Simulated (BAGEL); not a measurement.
# CHClGeNO (SMILES O=C=[N][GeH][Cl]) at ROHF/6-31G(d) (density fitting with cc-pvqz-jkfit, spherical functions)

What is the energy change on altering one bond length of CHClGeNO at ROHF/6-31G* (density fitting with cc-pvqz-jkfit, spherical functions)? 

Program for the calculation: BAGEL 1.2.2.

7 further runs of the same task are left out: 5 that didn't finish, 2 set aside as unsound or not needed.

### Step 1. The structure to begin with

CHClGeNO: 6 atoms, total charge 0, spin state doublet. SMILES: `O=C=[N][GeH][Cl]`. The shape is that of a PBE0-D4/def2-TZVP optimisation. This is one conformer, not always the lowest.

Bond lengths: O1–C2 1.162 Å, C2–N3 1.206 Å, N3–Ge4 1.830 Å, Ge4–Cl5 2.157 Å, Ge4–H6 1.549 Å. Angles: O1–C2–N3 176.3°, C2–N3–Ge4 138.6°, N3–Ge4–Cl5 107.6°, N3–Ge4–H6 105.4°, Cl5–Ge4–H6 108.2°.

### Step 2. A single-point energy at ROHF/6-31G(d) (density fitting with cc-pvqz-jkfit, spherical functions)

Input file job.json:

```json
{ "bagel": [

{
  "title": "molecule",
  "basis": "6-31gs.json",
  "df_basis": "cc-pvqz-jkfit",
  "angstrom": true,
  "geometry": [
    { "atom": "O", "xyz": [    0.024100,   -1.617100,   -2.245100 ] },
    { "atom": "C", "xyz": [   -0.242900,   -1.020000,   -1.284700 ] },
    { "atom": "N", "xyz": [   -0.575200,   -0.454300,   -0.273000 ] },
    { "atom": "Ge", "xyz": [   -0.153300,    1.067300,    0.651100 ] },
    { "atom": "Cl", "xyz": [    1.946900,    0.976200,    1.132800 ] },
    { "atom": "H", "xyz": [   -0.957700,    0.983900,    1.972700 ] }
  ]
},
{ "title": "rohf", "nopen": 1 },
{ "title": "print", "file": "orbitals.molden", "orbitals": true }

]}
```

The basis set 6-31G* is read from a file made from the Basis Set Exchange's data (not shown).

Launch:

```bash
$ BAGEL_NUM_THREADS=1 BAGEL job.json > job.out
```

Standard output:

```text
* using 1 threads per process

  ===============================================================
  ===============================================================

  *** Geometry ***

  { "atom" : "O", "xyz" : [      0.045542,     -3.055876,     -4.242624 ] },
  { "atom" : "C", "xyz" : [     -0.459014,     -1.927521,     -2.427731 ] },
  { "atom" : "N", "xyz" : [     -1.086970,     -0.858503,     -0.515895 ] },
  { "atom" : "Ge", "xyz" : [     -0.289695,      2.016905,      1.230401 ] },
  { "atom" : "Cl", "xyz" : [      3.679108,      1.844751,      2.140682 ] },
  { "atom" : "H", "xyz" : [     -1.809791,      1.859302,      3.727863 ] },

  Number of auxiliary basis functions:      735

  Since a DF basis is specified, we compute 2- and 3-index integrals:
    o Being stored without compression. Storage requirement is 0.052 GB

  Number of basis functions:       94
  Number of electrons      :       71

    * METHOD: MOLECULE                             0.95

  *** Open-shell HF ***

  === Nuclear Repulsion ===
   387.0203447489

      * DIIS with orbital gradients will be used.

  === ROHF iteration (6-31gs.json) ===
      0      -2702.15006185          0.03270968           0.48
      1      -2702.28914406          0.02251758           0.47
      2      -2702.33053585          0.01522589           0.47
      3      -2702.36092316          0.00119530           0.46
      4      -2702.36173285          0.00069294           0.46
      5      -2702.36205404          0.00026178           0.47
      6      -2702.36214645          0.00010019           0.46
      7      -2702.36217342          0.00004010           0.46
      8      -2702.36218176          0.00001270           0.46
      9      -2702.36218664          0.00000692           0.46
     10      -2702.36218719          0.00000330           0.46
     11      -2702.36218720          0.00000207           0.48
     12      -2702.36218715          0.00000074           0.47
     13      -2702.36218713          0.00000033           0.46
     14      -2702.36218712          0.00000014           0.47
     15      -2702.36218712          0.00000005           0.46
     16      -2702.36218712          0.00000002           0.46
     17      -2702.36218711          0.00000001           0.47
     18      -2702.36218711          0.00000001           0.46
    * SCF iteration converged.

    * S^2 (ROHF) is 0.7500

    * Permanent dipole moment:
           (    0.712662,    -0.826641,    -0.376083) a.u.

    * METHOD: ROHF                                 9.43

    * METHOD: PRINT                                0.02

  ===============================================================
```

Run time: 11 s. Hardware: 1 thread of Intel Xeon Platinum 8259CL at 2.50GHz (Skylake/Cascade Lake), shared host; peak memory 0.21 GiB.

### Step 3. The distorted shape at the same level

Input file hf.json:

```json
{ "bagel": [

{
  "title": "molecule",
  "basis": "6-31gs.json",
  "df_basis": "cc-pvqz-jkfit",
  "angstrom": "true",
  "geometry": [
    { "atom": "O", "xyz": [   -1.026013,   -1.571549,   -2.485953 ] },
    { "atom": "C", "xyz": [   -1.293013,   -0.974449,   -1.525553 ] },
    { "atom": "N", "xyz": [   -1.625313,   -0.408749,   -0.513853 ] },
    { "atom": "Ge", "xyz": [   -1.203413,    1.112851,    0.410247 ] },
    { "atom": "Cl", "xyz": [    1.946900,    0.976200,    1.132800 ] },
    { "atom": "H", "xyz": [   -2.007813,    1.029451,    1.731847 ] }
  ]
},
{ "title": "rohf", "nopen": 1 },
{ "title": "print", "file": "orbitals.molden", "orbitals": "true" }

]}
```

The basis set 6-31G* is read from a file made from the Basis Set Exchange's data (not shown).

Launch:

```bash
$ BAGEL_NUM_THREADS=1 BAGEL hf.json > hf.out
```

Standard output:

```text
* using 1 threads per process

  ===============================================================
  ===============================================================

  *** Geometry ***

  { "atom" : "O", "xyz" : [     -1.938884,     -2.969797,     -4.697770 ] },
  { "atom" : "C", "xyz" : [     -2.443440,     -1.841442,     -2.882877 ] },
  { "atom" : "N", "xyz" : [     -3.071396,     -0.772424,     -0.971041 ] },
  { "atom" : "Ge", "xyz" : [     -2.274121,      2.102984,      0.775254 ] },
  { "atom" : "Cl", "xyz" : [      3.679108,      1.844751,      2.140682 ] },
  { "atom" : "H", "xyz" : [     -3.794217,      1.945380,      3.272717 ] },

  Number of auxiliary basis functions:      735

  Since a DF basis is specified, we compute 2- and 3-index integrals:
    o Being stored without compression. Storage requirement is 0.052 GB

  Number of basis functions:       94
  Number of electrons      :       71

    * METHOD: MOLECULE                             0.99

  *** Open-shell HF ***

  === Nuclear Repulsion ===
   333.0167846678

      * DIIS with orbital gradients will be used.

  === ROHF iteration (6-31gs.json) ===
      0      -2701.99693957          0.03366695           0.61
      1      -2702.16253153          0.02431051           0.50
      2      -2702.22018144          0.01698817           0.53
      3      -2702.26441496          0.00162090           0.48
      4      -2702.26555003          0.00084944           0.46
      5      -2702.26620491          0.00037721           0.47
      6      -2702.26642157          0.00018864           0.48
      7      -2702.26650181          0.00009608           0.47
      8      -2702.26653105          0.00005041           0.47
      9      -2702.26655737          0.00003630           0.50
     10      -2702.26656088          0.00002701           0.50
     11      -2702.26655905          0.00001655           0.48
     12      -2702.26657406          0.00001038           0.47
     13      -2702.26657457          0.00000532           0.46
     14      -2702.26658048          0.00000290           0.49
     15      -2702.26658121          0.00000134           0.46
     16      -2702.26658345          0.00000071           0.47
     17      -2702.26658337          0.00000043           0.49
     18      -2702.26658340          0.00000030           0.51
     19      -2702.26658344          0.00000022           0.50
     20      -2702.26658338          0.00000011           0.48
     21      -2702.26658346          0.00000007           0.46
     22      -2702.26658346          0.00000005           0.48
     23      -2702.26658346          0.00000003           0.49
     24      -2702.26658348          0.00000002           0.49
     25      -2702.26658349          0.00000001           0.46
     26      -2702.26658349          0.00000001           0.50
    * SCF iteration converged.

    * S^2 (ROHF) is 0.7500

    * Permanent dipole moment:
           (    3.131712,    -0.658840,     0.379164) a.u.

    * METHOD: ROHF                                13.70

    * METHOD: PRINT                                0.02

  ===============================================================
```

It took 15 s on 1 thread of Intel Xeon Platinum 8259CL at 2.50GHz (Skylake/Cascade Lake), shared host; peak memory 0.21 GiB.

### Step 4. Results

At ROHF/6-31G* (density fitting with cc-pvqz-jkfit, spherical functions):

```
                                                           quantity           value
                                          first shape: total energy  -2702.36219 Eh
                                         first shape: dipole moment          2.93 D
                                                  first shape: ⟨S²⟩           0.750
                                      distorted shape: total energy  -2702.26658 Eh
                                     distorted shape: dipole moment          8.19 D
                                              distorted shape: ⟨S²⟩           0.750
energy change with the Ge4–Cl5 bond stretched from 2.157 to 3.235 Å        2.602 eV
```

With the Ge4–Cl5 bond stretched from 2.157 to 3.235 Å the energy rises by 2.60 eV (251 kJ/mol). The first shape isn't relaxed at this level, so the change isn't measured from a minimum.
